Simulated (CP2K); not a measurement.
# B2NH4F+ (SMILES B[NH+]BF): PM6

Aim: the vertical ionisation energy of B2NH4F+ at PM6, from 2 runs. 

Program for the calculation: CP2K 2026.2.

2 further runs of the same task are left out: 2 that didn't finish.

## Step 1: The molecule

B2NH4F+ has 8 atoms, charge +1, and is taken as a doublet. SMILES: `B[NH+]BF`. The shape is that of a GFN2-xTB optimisation. This is one conformer, not always the lowest.

Bond lengths: B1–N2 1.359 Å, N2–B3 1.469 Å, B3–F4 1.286 Å, B1–H5 1.182 Å, B1–H6 1.184 Å, N2–H7 1.016 Å, B3–H8 1.174 Å. Angles: B1–N2–B3 125.2°, N2–B3–F4 119.9°, B1–N2–H7 121.8°, B3–N2–H7 112.9°, N2–B1–H5 129.2°, N2–B1–H6 122.3°, N2–B3–H8 119.7°, F4–B3–H8 120.4°, H5–B1–H6 108.5°.

## Step 2: The energy at PM6

The input, gas.inp:

```
&GLOBAL
 PROJECT gas
 RUN_TYPE ENERGY
 PRINT_LEVEL MEDIUM
&END GLOBAL

&FORCE_EVAL
 METHOD QS
 &DFT
  CHARGE 1
  MULTIPLICITY 2
  SPIN_POLARIZED T
  &QS
   METHOD PM6
   EPS_DEFAULT 1.0E-10
   &SE
    &COULOMB
     CUTOFF [angstrom] 50
     RC_RANGE [angstrom] 0
    &END COULOMB
    &EXCHANGE
     CUTOFF [angstrom] 50
     RC_RANGE [angstrom] 0
    &END EXCHANGE
   &END SE
  &END QS
  &POISSON
   PERIODIC NONE
   POISSON_SOLVER ANALYTIC
  &END POISSON
  &SCF
   SCF_GUESS ATOMIC
   EPS_SCF 1.0E-07
   MAX_SCF 150
   &DIAGONALIZATION
    ALGORITHM STANDARD
   &END DIAGONALIZATION
   &MIXING
    METHOD DIRECT_P_MIXING
    ALPHA 0.4
   &END MIXING
  &END SCF
  &PRINT
   &MOMENTS
    PERIODIC F
    REFERENCE COM
    MAX_MOMENT 1
   &END MOMENTS
   &MO ON
    ENERGIES T
    OCCUPATION_NUMBERS T
    NDIGITS 6
    &EACH
     QS_SCF 0
    &END EACH
    ADD_LAST NUMERIC
   &END MO
   &HIRSHFELD OFF
   &END HIRSHFELD
  &END PRINT
 &END DFT
 &SUBSYS
  &CELL
   ABC 12.8 16.3 15
   PERIODIC NONE
  &END CELL
  &COORD
   UNIT bohr
   B     -0.1852687     2.1615065    -0.8374888
   N      0.1725698     0.3075151     0.9031001
   B      0.0956201    -2.4172432     0.3791546
   F      0.1103789    -3.2091329    -1.9181476
   H     -0.9726042     2.0085332    -2.9220079
   H      0.3274328     4.3014135    -0.4277773
   H      0.4655907     0.7048867     2.7590946
   H     -0.0137194    -3.8574790     2.0640723
  &END COORD
  &TOPOLOGY
   &CENTER_COORDINATES
   &END CENTER_COORDINATES
  &END TOPOLOGY
 &END SUBSYS
&END FORCE_EVAL
```

The run is started by

```bash
$ OMP_NUM_THREADS=1 cp2k.psmp -i gas.inp -o gas.out
```

What it wrote:

```text
CP2K| version string:                                       CP2K version 2026.2
[...]
 GLOBAL| Method name                                                        CP2K
[...]
 GLOBAL| Run type                                                         ENERGY
[...]
                             - Atoms:                                          8
[...]
                             - Spherical basis functions:                     20
[...]
 Number of electrons:                                                         11
[...]
     1 P_Mix/Diag. 0.40E+00    0.0     0.39798390       -24.5671923879 -2.46E+01
[...]
    26 DIIS/Diag.  0.46E-07    0.0     0.00000005       -29.7021955656 -1.21E-13
  *** SCF run converged in    26 steps ***
  Core-core repulsion energy [eV]:                           1161.53313715720651
  Core Hamiltonian energy [eV]:                             -1308.19482286001812
  Two-electron integral energy [eV]:                        -1323.15231842986145
  Electronic energy [eV]:                                   -1969.77098207494896
  Total energy [eV]:                                         -808.23784491774234
  Atomic reference energy [eV]:                               813.69596223339977
  Heat of formation [kcal/mol]:                               125.86718540226828
[...]
 SE_DIPOLE| Moment [Debye]          0.29444676      -6.28868094      -1.82948930
 SE_DIPOLE| Derivative [a.u.]       0.00000000       0.00000000       0.00000000
 ENERGY| Total FORCE_EVAL ( QS ) energy [hartree]            -29.702195565588848
[...]
```

It took 0.32 s on 1 thread of Arm Neoverse V1, shared host.

## Step 3: Singlet [B2NH4F]2+

The input, mol.inp:

```
&GLOBAL
    PROJECT_NAME mol
    RUN_TYPE ENERGY
    PRINT_LEVEL MEDIUM
&END

&FORCE_EVAL
    METHOD QS
    &DFT
        CHARGE 2
        &QS
            METHOD PM6
            EPS_DEFAULT 1.0E-10
            &SE
                &COULOMB
                    CUTOFF [angstrom] 50
                    RC_RANGE [angstrom] 0
                &END
                &EXCHANGE
                    CUTOFF [angstrom] 50
                    RC_RANGE [angstrom] 0
                &END
            &END
        &END
        &POISSON
            PERIODIC NONE
            POISSON_SOLVER ANALYTIC
        &END
        # SCF settings
        &SCF
            SCF_GUESS ATOMIC
            EPS_SCF 1.0E-07
            MAX_SCF 150
            ADDED_MOS 2
            &DIAGONALIZATION
                ALGORITHM STANDARD
            &END
            &MIXING
                METHOD DIRECT_P_MIXING
                ALPHA 0.4
            &END
        &END
        # extra output
        &PRINT
            &MOMENTS
                PERIODIC F
                REFERENCE COM
                MAX_MOMENT 1
            &END
            &MO ON
                ENERGIES T
                OCCUPATION_NUMBERS T
                NDIGITS 6
                &EACH
                    QS_SCF 0
                &END
                ADD_LAST NUMERIC
            &END
            &HIRSHFELD OFF
            &END
        &END
    &END
    # structure
    &SUBSYS
        &CELL
            ABC 12.8 16.3 15
            PERIODIC NONE
        &END
        &COORD
            UNIT bohr
            B     -0.1852687     2.1615065    -0.8374888
            N      0.1725698     0.3075151     0.9031001
            B      0.0956201    -2.4172432     0.3791546
            F      0.1103789    -3.2091329    -1.9181476
            H     -0.9726042     2.0085332    -2.9220079
            H      0.3274328     4.3014135    -0.4277773
            H      0.4655907     0.7048867     2.7590946
            H     -0.0137194    -3.8574790     2.0640723
        &END
        &TOPOLOGY
            &CENTER_COORDINATES
            &END
        &END
    &END
&END
```

The run is started by

```bash
$ OMP_NUM_THREADS=1 cp2k.psmp -i mol.inp > mol.out 2>&1
```

What it wrote:

```text
CP2K| version string:                                       CP2K version 2026.2
[...]
 GLOBAL| Method name                                                        CP2K
[...]
 GLOBAL| Run type                                                         ENERGY
[...]
                             - Atoms:                                          8
[...]
                             - Spherical basis functions:                     20
[...]
 Number of electrons:                                                         20
[...]
     1 P_Mix/Diag. 0.40E+00    0.0     0.81676274       -23.8867327463 -2.39E+01
[...]
    27 DIIS/Diag.  0.46E-07    0.0     0.00000006       -29.0668122613 -6.39E-14
  *** SCF run converged in    27 steps ***
  Core-core repulsion energy [eV]:                           1161.53313715720651
  Core Hamiltonian energy [eV]:                             -1283.75240845680651
  Two-electron integral energy [eV]:                        -1337.45782925925846
  Electronic energy [eV]:                                   -1952.48132308643585
  Total energy [eV]:                                         -790.94818592922923
  Atomic reference energy [eV]:                               813.69596223339977
  Heat of formation [kcal/mol]:                               524.57622509374096
[...]
 SE_DIPOLE| Moment [Debye]          0.51877784      -9.63339964      -2.53398771
 SE_DIPOLE| Derivative [a.u.]       0.00000000       0.00000000       0.00000000
 ENERGY| Total FORCE_EVAL ( QS ) energy [hartree]            -29.066812261319765
[...]
```

It took 0.32 s on 1 thread of Arm Neoverse V1, shared host.

## Step 4: Results

Level: PM6.

| quantity | value |
| --- | --- |
| doublet B2NH4F+: total energy | -29.70220 Eh |
| doublet B2NH4F+: HOMO energy (highest over α and β) | -17.06 eV |
| doublet B2NH4F+: heat of formation | 125.9 kcal/mol |
| singlet [B2NH4F]2+: total energy | -29.06681 Eh |
| singlet [B2NH4F]2+: HOMO energy | -22.56 eV |
| singlet [B2NH4F]2+: LUMO energy | -16.94 eV |
| singlet [B2NH4F]2+: HOMO–LUMO gap | 5.62 eV |
| singlet [B2NH4F]2+: heat of formation | 524.6 kcal/mol |
| vertical ionisation energy (to the singlet dication) | 17.290 eV |

What this shows: The vertical ionisation energy comes to 17.29 eV (399 kcal/mol). Only the singlet of the ionised species was computed; a triplet could lie lower.
